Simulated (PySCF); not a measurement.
**CH6AlClFN: core binding energies at several levels of theory**

Aim: compute the core binding energies of CH6AlClFN (`[CH3][Al@-]([NH3+])([F])[Cl]`) at several levels, and see how far they spread and what each costs.

Programs: PySCF 2.14.0, with density-fitted response routines of our own. Each step states its level of theory. These are calculated values for one molecule in the gas phase, unless marked as measured. Atoms are numbered from 0 throughout.

## Step 1: The starting structure

11 atoms, charge 0, multiplicity 1; geometry from: GFN2-xTB. The atoms were then displaced at random by about 0.01 Å, so the start is not that level's minimum.

Bonds of the start (Å): C0–Al1 2.02, Al1–N2 2.13, Al1–F3 1.66, Al1–Cl4 2.04, C0–H5 1.07, C0–H6 1.08, C0–H7 1.10, N2–H8 1.00, N2–H9 1.03, N2–H10 1.00.

## Step 2: Optimising the geometry at PBE0-D3(BJ)/def2-SVP

Job settings and geometry (Å):

```
{"job": {"xc": "PBE0", "basis": "def2-SVP", "d3": "d3bj", "grid": 1, "shake": 0.01, "kind": "geom"}, "charge": 0, "multiplicity": 1}
C      1.670810    -0.405920     0.070300
Al     0.122430     0.863220    -0.211750
N     -1.576470    -0.381900     0.081340
F     -0.320340     1.156010    -1.787390
Cl    -0.242280     2.355590     1.135380
H      1.675700    -0.806180     1.066390
H      1.654210    -1.214460    -0.639460
H      2.628280     0.124030    -0.073260
H     -2.373590     0.201380    -0.089080
H     -1.666590    -0.790220     1.022570
H     -1.534030    -1.127380    -0.590690
```

On the command line:

```console
> OMP_NUM_THREADS=1 python probes_run.py task.json out
```

One launch serves the whole session: the jobs run in the order shown.

Output:

```text
step   0  E = -898.30263079  max force = 0.046833
step   1  E = -898.30756189  max force = 0.017596
step   2  E = -898.30966001  max force = 0.005992
step   3  E = -898.31016072  max force = 0.003115
step   4  E = -898.31027297  max force = 0.001177
step   5  E = -898.31033565  max force = 0.001140
step   6  E = -898.31036288  max force = 0.000901
step   7  E = -898.31037366  max force = 0.000475
step   8  E = -898.31037909  max force = 0.000189
optimisation converged
```

It took 30 s on 1 thread of Arm Neoverse V2, shared host; peak memory 0.45 GiB.

The steps of the relaxation:

```tsv
step	energy from step 0 (eV)	largest force component (eV/Å)
0	0.0000	2.4083
1	-0.1342	0.9048
2	-0.1913	0.3081
3	-0.2049	0.1602
4	-0.2080	0.0605
5	-0.2097	0.0586
6	-0.2104	0.0463
7	-0.2107	0.0244
8	-0.2108	0.0097
```

Close pairs (by a distance rule), those that changed most:

```tsv
bond	before (Å)	after (Å)	change (Å)
Al1–Cl4	2.043	2.139	+0.096
Al1–N2	2.127	2.037	-0.090
C0–Al1	2.022	1.946	-0.076
C0–H5	1.074	1.103	+0.030
C0–H6	1.076	1.103	+0.027
Al1–F3	1.663	1.684	+0.021
N2–H8	1.002	1.022	+0.020
N2–H10	1.005	1.021	+0.017
```

The final coordinates are the input of the step that follows.

```tsv
at the end point	value
point group (found at 0.08 Å tolerance)	C1
rotational constants (GHz, main isotopes)	3.013, 2.060, 1.930
dipole moment (D)	6.16
```

## Step 3: Core-electron binding energies: SCAN, X2C

Job settings and geometry (Å):

```
{"job": {"kind": "xps"}, "charge": 0, "multiplicity": 1}
C      1.683420     0.058520    -0.137029
Al    -0.129702     0.746336    -0.297523
N     -1.368862    -0.758678     0.292457
F     -0.783676     0.963718    -1.834080
Cl    -0.791745     2.200334     1.125488
H      1.902555    -0.320865     0.875298
H      1.891660    -0.752316    -0.855056
H      2.416834     0.857426    -0.336574
H     -2.331305    -0.415032     0.265883
H     -1.182772    -1.058430     1.250729
H     -1.316101    -1.580374    -0.311818
```

Method: delta-SCF UKS SCAN, pcX-2 on the ionised atom, pcseg-1 elsewhere, spin-free X2C.

Output:

```text
ground state, core basis on atom 0 (C), 139 functions
  cycle   1  E = -900.72198182  |g| = 7.81e-01
  cycle   2  E = -900.53966239  |g| = 1.29e+00
  cycle   3  E = -900.84793135  |g| = 1.85e-01
  cycle   4  E = -900.85474379  |g| = 4.05e-02
  cycle   5  E = -900.85504914  |g| = 1.37e-02
  cycle   6  E = -900.85509837  |g| = 3.64e-03
  cycle   7  E = -900.85510269  |g| = 1.07e-03
  cycle   8  E = -900.85510457  |g| = 2.09e-04
  E(ground) = -900.89129229 Eh
hole in C 1s of atom 0
  cycle   1  E = -889.64591544  |g| = 1.50e+00
  cycle   2  E = -889.18425776  |g| = 1.67e+00
  cycle   3  E = -890.17815732  |g| = 2.94e-01
  cycle   4  E = -890.20410199  |g| = 1.41e-01
  cycle   5  E = -890.21072177  |g| = 4.75e-02
  cycle   6  E = -890.21132580  |g| = 1.42e-02
  cycle   7  E = -890.21142016  |g| = 5.68e-03
  cycle   8  E = -890.21144153  |g| = 9.96e-04
  cycle   9  E = -890.21144322  |g| = 4.69e-04
  E(ion) = -890.24652255 Eh   <S^2> = 0.7662   hole on atom = 1.000   binding energy = 289.659 eV
ground state, core basis on atom 1 (Al), 150 functions
  cycle   1  E = -900.93358479  |g| = 2.43e-01
  cycle   2  E = -900.93365415  |g| = 5.17e-02
  cycle   3  E = -900.93365037  |g| = 4.23e-02
  cycle   4  E = -900.93398494  |g| = 1.21e-02
  cycle   5  E = -900.93401258  |g| = 2.09e-03
  cycle   6  E = -900.93401382  |g| = 2.60e-04
  E(ground) = -900.93407043 Eh
hole in Al 1s of atom 1
  cycle   1  E = -842.34937978  |g| = 3.98e+00
  cycle   2  E = -842.56272222  |g| = 2.00e+00
  cycle   3  E = -843.03141368  |g| = 7.58e-01
  cycle   4  E = -843.29723787  |g| = 3.43e-01
  cycle   5  E = -843.33499378  |g| = 1.42e-01
  cycle   6  E = -843.34314146  |g| = 2.96e-02
  cycle   7  E = -843.34347957  |g| = 1.05e-02
  cycle   8  E = -843.34354616  |g| = 3.85e-03
  cycle   9  E = -843.34355238  |g| = 1.07e-03
  cycle  10  E = -843.34355243  |g| = 1.81e-04
  E(ion) = -843.34638666 Eh   <S^2> = 0.7518   hole on atom = 1.000   binding energy = 1567.041 eV
hole in Al 2p of atom 1
  cycle   1  E = -897.69074582  |g| = 1.08e+00
  cycle   2  E = -897.61336453  |g| = 9.91e-01
  cycle   3  E = -897.90978604  |g| = 3.20e-01
  cycle   4  E = -897.96088378  |g| = 9.22e-02
  cycle   5  E = -897.96208966  |g| = 6.17e-02
  cycle   6  E = -897.96365304  |g| = 1.15e-02
  cycle   7  E = -897.96371226  |g| = 4.25e-03
  cycle   8  E = -897.96372391  |g| = 1.43e-03
  cycle   9  E = -897.96372456  |g| = 2.47e-04
  E(ion) = -897.97083626 Eh   <S^2> = 0.7515   hole on atom = 1.004   binding energy = 80.634 eV
  2p3/2 = 80.341 eV   2p1/2 = 80.806 eV
ground state, core basis on atom 2 (N), 139 functions
  cycle   1  E = -900.86678035  |g| = 7.44e-02
  cycle   2  E = -900.86676444  |g| = 2.34e-02
  cycle   3  E = -900.86670370  |g| = 3.13e-02
  cycle   4  E = -900.86686791  |g| = 3.40e-03
  cycle   5  E = -900.86686894  |g| = 4.86e-04
  E(ground) = -900.90202631 Eh
hole in N 1s of atom 2
  cycle   1  E = -885.19166592  |g| = 1.85e+00
  cycle   2  E = -879.79384446  |g| = 3.28e+00
  cycle   3  E = -885.61023514  |g| = 5.92e-01
  cycle   4  E = -885.78541068  |g| = 3.56e-01
  cycle   5  E = -885.86153353  |g| = 7.22e-02
  cycle   6  E = -885.86405164  |g| = 3.14e-02
  cycle   7  E = -885.86448190  |g| = 1.31e-02
  cycle   8  E = -885.86453361  |g| = 4.71e-03
  cycle   9  E = -885.86454477  |g| = 1.04e-03
  cycle  10  E = -885.86454532  |g| = 5.44e-04
  cycle  11  E = -885.86454497  |g| = 2.69e-04
  E(ion) = -885.89909890 Eh   <S^2> = 0.7640   hole on atom = 1.000   binding energy = 408.250 eV
ground state, core basis on atom 3 (F), 139 functions
  cycle   1  E = -900.89728953  |g| = 1.26e-01
  cycle   2  E = -900.89638231  |g| = 1.01e-01
  cycle   3  E = -900.89711785  |g| = 6.73e-02
  cycle   4  E = -900.89769754  |g| = 3.20e-03
  cycle   5  E = -900.89769905  |g| = 7.27e-04
  cycle   6  E = -900.89769848  |g| = 1.52e-04
  E(ground) = -900.93733470 Eh
hole in F 1s of atom 3
  cycle   1  E = -874.61547296  |g| = 2.58e+00
  cycle   2  E = -874.66072067  |g| = 2.07e+00
  cycle   3  E = -875.48357759  |g| = 2.52e-01
  cycle   4  E = -875.49332536  |g| = 1.27e-01
  cycle   5  E = -875.50338152  |g| = 2.14e-02
  cycle   6  E = -875.50361964  |g| = 8.53e-03
  cycle   7  E = -875.50364975  |g| = 2.84e-03
  cycle   8  E = -875.50365180  |g| = 6.49e-04
  cycle   9  E = -875.50365254  |g| = 2.16e-04
  E(ion) = -875.55117198 Eh   <S^2> = 0.7566   hole on atom = 1.000   binding energy = 690.793 eV
ground state, core basis on atom 4 (Cl), 150 functions
  cycle   1  E = -901.03866439  |g| = 4.92e-01
  cycle   2  E = -901.03643470  |g| = 1.55e-01
  cycle   3  E = -901.03218593  |g| = 2.23e-01
  cycle   4  E = -901.04007420  |g| = 1.08e-02
  cycle   5  E = -901.04009228  |g| = 3.26e-03
  cycle   6  E = -901.04009237  |g| = 4.03e-04
  E(ground) = -901.05882405 Eh
hole in Cl 1s of atom 4
  cycle   1  E = -795.88081018  |g| = 5.47e+00
  cycle   2  E = -796.58026180  |g| = 2.05e+00
  cycle   3  E = -797.01217731  |g| = 5.48e-01
  cycle   4  E = -797.09436319  |g| = 2.53e-01
  cycle   5  E = -797.11676607  |g| = 1.02e-01
  cycle   6  E = -797.11975566  |g| = 2.96e-02
  cycle   7  E = -797.11996201  |g| = 1.70e-02
  cycle   8  E = -797.12010489  |g| = 2.68e-03
  cycle   9  E = -797.12010895  |g| = 8.42e-04
  cycle  10  E = -797.12010803  |g| = 1.76e-04
  E(ion) = -797.14861520 Eh   <S^2> = 0.7519   hole on atom = 1.000   binding energy = 2827.541 eV
hole in Cl 2p of atom 4
  cycle   1  E = -893.01810348  |g| = 1.71e+00
  cycle   2  E = -893.18382696  |g| = 1.14e+00
  cycle   3  E = -893.46405172  |g| = 1.79e-01
  cycle   4  E = -893.46847982  |g| = 1.53e-01
  cycle   5  E = -893.47720678  |g| = 3.20e-02
  cycle   6  E = -893.47741451  |g| = 1.83e-02
  cycle   7  E = -893.47757200  |g| = 2.71e-03
  cycle   8  E = -893.47757564  |g| = 8.11e-04
  cycle   9  E = -893.47757472  |g| = 1.87e-04
  E(ion) = -893.50601635 Eh   <S^2> = 0.7516   hole on atom = 1.001   binding energy = 205.522 eV
  2p3/2 = 204.950 eV   2p1/2 = 206.603 eV
```

It took 29 s on 1 thread of Arm Neoverse V2, shared host; peak memory 0.48 GiB.

The holes in one table. −ε is the ground-state orbital energy:

```tsv
hole	stands for	environment	ΔSCF (eV; 2p as the shell's mean)	−ε (eV)	⟨S²⟩
C1s on C0	C0	methyl carbon bonded to Al	289.66	272.7	0.766
Al1s on Al1	Al1	aluminium bonded to C, Cl, F, N	1567.04	1518.1	0.752
Al2p on Al1	Al1	aluminium bonded to C, Cl, F, N	80.50	70.6	0.752
N1s on N2	N2	donor nitrogen of a Lewis adduct	408.25	388.4	0.764
F1s on F3	F3	fluorine bonded to Al	690.79	664.7	0.757
Cl1s on Cl4	Cl4	chlorine bonded to Al	2827.54	2762.5	0.752
Cl2p on Cl4	Cl4	chlorine bonded to Al	205.50	192.3	0.752
```

With the spin-orbit splitting: Al1 2p3/2 80.34, 2p1/2 80.81 eV; Cl4 2p3/2 204.95, 2p1/2 206.60 eV. The table gives each 2p level as the mean over the whole 2p shell (two parts 2p3/2, one part 2p1/2), which differs a little from the single hole in the log.

## Step 4: Core holes by ΔSCF: B3LYP, X2C

The job, as its differences from that of step 3:

```diff
@@ -1,2 +1,2 @@
-{"job": {"kind": "xps"}, "charge": 0, "multiplicity": 1}
+{"job": {"kind": "xps", "xc": "B3LYP"}, "charge": 0, "multiplicity": 1}
 C      1.683420     0.058520    -0.137029
```

With the program's defaults for keys left out, this is: delta-SCF UKS B3LYP, pcX-2 on the ionised atom, pcseg-1 elsewhere, spin-free X2C.

Output:

```text
ground state, core basis on atom 0 (C), 139 functions
  cycle   1  E = -900.81494645  |g| = 7.39e-01
  cycle   2  E = -900.69749071  |g| = 1.13e+00
  cycle   3  E = -900.93088807  |g| = 1.31e-01
  cycle   4  E = -900.93438503  |g| = 3.23e-02
  cycle   5  E = -900.93458750  |g| = 8.40e-03
  cycle   6  E = -900.93460764  |g| = 1.64e-03
  cycle   7  E = -900.93460941  |g| = 2.99e-04
  E(ground) = -900.93438533 Eh
hole in C 1s of atom 0
  cycle   1  E = -889.72805601  |g| = 1.51e+00
  cycle   2  E = -889.34563486  |g| = 1.63e+00
  cycle   3  E = -890.26302064  |g| = 2.40e-01
  cycle   4  E = -890.28341582  |g| = 8.43e-02
  cycle   5  E = -890.28592804  |g| = 2.53e-02
  cycle   6  E = -890.28612969  |g| = 6.70e-03
  cycle   7  E = -890.28615535  |g| = 1.94e-03
  cycle   8  E = -890.28615856  |g| = 6.14e-04
  cycle   9  E = -890.28615850  |g| = 3.62e-04
  E(ion) = -890.28599623 Eh   <S^2> = 0.7595   hole on atom = 1.000   binding energy = 289.757 eV
ground state, core basis on atom 1 (Al), 150 functions
  cycle   1  E = -900.98542376  |g| = 1.41e-01
  cycle   2  E = -900.98557014  |g| = 3.93e-02
  cycle   3  E = -900.98567719  |g| = 2.15e-02
  cycle   4  E = -900.98575097  |g| = 5.07e-03
  cycle   5  E = -900.98575930  |g| = 8.96e-04
  cycle   6  E = -900.98575916  |g| = 1.29e-04
  E(ground) = -900.98588590 Eh
hole in Al 1s of atom 1
  cycle   1  E = -842.43093000  |g| = 4.02e+00
  cycle   2  E = -842.76685688  |g| = 1.92e+00
  cycle   3  E = -843.23197732  |g| = 6.35e-01
  cycle   4  E = -843.40370447  |g| = 2.90e-01
  cycle   5  E = -843.43556881  |g| = 8.69e-02
  cycle   6  E = -843.43852837  |g| = 1.62e-02
  cycle   7  E = -843.43864629  |g| = 4.20e-03
  cycle   8  E = -843.43865709  |g| = 9.80e-04
  cycle   9  E = -843.43865738  |g| = 2.52e-04
  E(ion) = -843.43876036 Eh   <S^2> = 0.7516   hole on atom = 1.000   binding energy = 1565.937 eV
hole in Al 2p of atom 1
  cycle   1  E = -897.75545516  |g| = 1.10e+00
  cycle   2  E = -897.75397843  |g| = 9.02e-01
  cycle   3  E = -897.99457228  |g| = 2.53e-01
  cycle   4  E = -898.02561750  |g| = 6.66e-02
  cycle   5  E = -898.02661768  |g| = 3.67e-02
  cycle   6  E = -898.02717471  |g| = 5.04e-03
  cycle   7  E = -898.02718897  |g| = 9.11e-04
  cycle   8  E = -898.02718928  |g| = 4.85e-04
  E(ion) = -898.02733905 Eh   <S^2> = 0.7515   hole on atom = 1.004   binding energy = 80.506 eV
  2p3/2 = 80.433 eV   2p1/2 = 80.864 eV
ground state, core basis on atom 2 (N), 139 functions
  cycle   1  E = -900.94495822  |g| = 5.76e-02
  cycle   2  E = -900.94485683  |g| = 3.62e-02
  cycle   3  E = -900.94501419  |g| = 2.36e-02
  cycle   4  E = -900.94511296  |g| = 2.84e-03
  cycle   5  E = -900.94511484  |g| = 5.79e-04
  cycle   6  E = -900.94511502  |g| = 1.50e-04
  E(ground) = -900.94529462 Eh
hole in N 1s of atom 2
  cycle   1  E = -885.27770742  |g| = 1.86e+00
  cycle   2  E = -884.40770593  |g| = 2.13e+00
  cycle   3  E = -885.86118358  |g| = 3.99e-01
  cycle   4  E = -885.92146861  |g| = 1.93e-01
  cycle   5  E = -885.94336971  |g| = 3.97e-02
  cycle   6  E = -885.94412369  |g| = 7.68e-03
  cycle   7  E = -885.94415251  |g| = 4.01e-03
  cycle   8  E = -885.94415952  |g| = 1.94e-03
  cycle   9  E = -885.94416144  |g| = 5.40e-04
  cycle  10  E = -885.94416104  |g| = 1.50e-04
  E(ion) = -885.94441766 Eh   <S^2> = 0.7584   hole on atom = 1.000   binding energy = 408.195 eV
ground state, core basis on atom 3 (F), 139 functions
  cycle   1  E = -900.98399497  |g| = 8.48e-02
  cycle   2  E = -900.98376363  |g| = 5.42e-02
  cycle   3  E = -900.98397166  |g| = 3.97e-02
  cycle   4  E = -900.98419616  |g| = 3.31e-03
  cycle   5  E = -900.98419731  |g| = 8.26e-04
  cycle   6  E = -900.98419858  |g| = 1.01e-04
  E(ground) = -900.98442630 Eh
hole in F 1s of atom 3
  cycle   1  E = -874.70980905  |g| = 2.60e+00
  cycle   2  E = -874.82035104  |g| = 2.05e+00
  cycle   3  E = -875.59593626  |g| = 2.20e-01
  cycle   4  E = -875.60399263  |g| = 8.63e-02
  cycle   5  E = -875.60842531  |g| = 9.56e-03
  cycle   6  E = -875.60846491  |g| = 4.70e-03
  cycle   7  E = -875.60847586  |g| = 7.34e-04
  cycle   8  E = -875.60847608  |g| = 2.64e-04
  E(ion) = -875.60889839 Eh   <S^2> = 0.7544   hole on atom = 1.000   binding energy = 690.503 eV
ground state, core basis on atom 4 (Cl), 150 functions
  cycle   1  E = -901.11696975  |g| = 2.66e-01
  cycle   2  E = -901.11668408  |g| = 7.81e-02
  cycle   3  E = -901.11627989  |g| = 8.83e-02
  cycle   4  E = -901.11751162  |g| = 8.17e-03
  cycle   5  E = -901.11752112  |g| = 1.51e-03
  cycle   6  E = -901.11752135  |g| = 2.15e-04
  E(ground) = -901.11758238 Eh
hole in Cl 1s of atom 4
  cycle   1  E = -796.05357529  |g| = 5.52e+00
  cycle   2  E = -796.77797550  |g| = 2.03e+00
  cycle   3  E = -797.22291374  |g| = 4.84e-01
  cycle   4  E = -797.28405816  |g| = 1.75e-01
  cycle   5  E = -797.29503075  |g| = 6.66e-02
  cycle   6  E = -797.29653244  |g| = 1.00e-02
  cycle   7  E = -797.29656897  |g| = 3.88e-03
  cycle   8  E = -797.29657628  |g| = 6.29e-04
  cycle   9  E = -797.29657564  |g| = 5.40e-05
  E(ion) = -797.29652256 Eh   <S^2> = 0.7511   hole on atom = 1.000   binding energy = 2825.115 eV
hole in Cl 2p of atom 4
  cycle   1  E = -893.12054331  |g| = 1.66e+00
  cycle   2  E = -893.31500691  |g| = 1.10e+00
  cycle   3  E = -893.57186984  |g| = 1.12e-01
  cycle   4  E = -893.57303336  |g| = 1.03e-01
  cycle   5  E = -893.57712655  |g| = 1.45e-02
  cycle   6  E = -893.57719125  |g| = 5.64e-03
  cycle   7  E = -893.57720477  |g| = 5.56e-04
  cycle   8  E = -893.57720439  |g| = 2.61e-04
  E(ion) = -893.57710406 Eh   <S^2> = 0.7517   hole on atom = 1.001   binding energy = 205.187 eV
  2p3/2 = 204.586 eV   2p1/2 = 206.234 eV
```

Wall time 41 s (1 thread of Arm Neoverse V2, shared host); peak memory 0.56 GiB.

The holes in one table. −ε is the ground-state orbital energy:

```tsv
hole	stands for	environment	ΔSCF (eV; 2p as the shell's mean)	−ε (eV)	⟨S²⟩
C1s on C0	C0	methyl carbon bonded to Al	289.76	276.0	0.760
Al1s on Al1	Al1	aluminium bonded to C, Cl, F, N	1565.94	1527.2	0.752
Al2p on Al1	Al1	aluminium bonded to C, Cl, F, N	80.58	72.7	0.751
N1s on N2	N2	donor nitrogen of a Lewis adduct	408.19	392.2	0.758
F1s on F3	F3	fluorine bonded to Al	690.50	670.3	0.754
Cl1s on Cl4	Cl4	chlorine bonded to Al	2825.11	2770.8	0.751
Cl2p on Cl4	Cl4	chlorine bonded to Al	205.14	195.0	0.752
```

With the spin-orbit splitting: Al1 2p3/2 80.43, 2p1/2 80.86 eV; Cl4 2p3/2 204.59, 2p1/2 206.23 eV. The table gives each 2p level as the mean over the whole 2p shell (two parts 2p3/2, one part 2p1/2), which differs a little from the single hole in the log.

(Continued in part 2 of 4.)
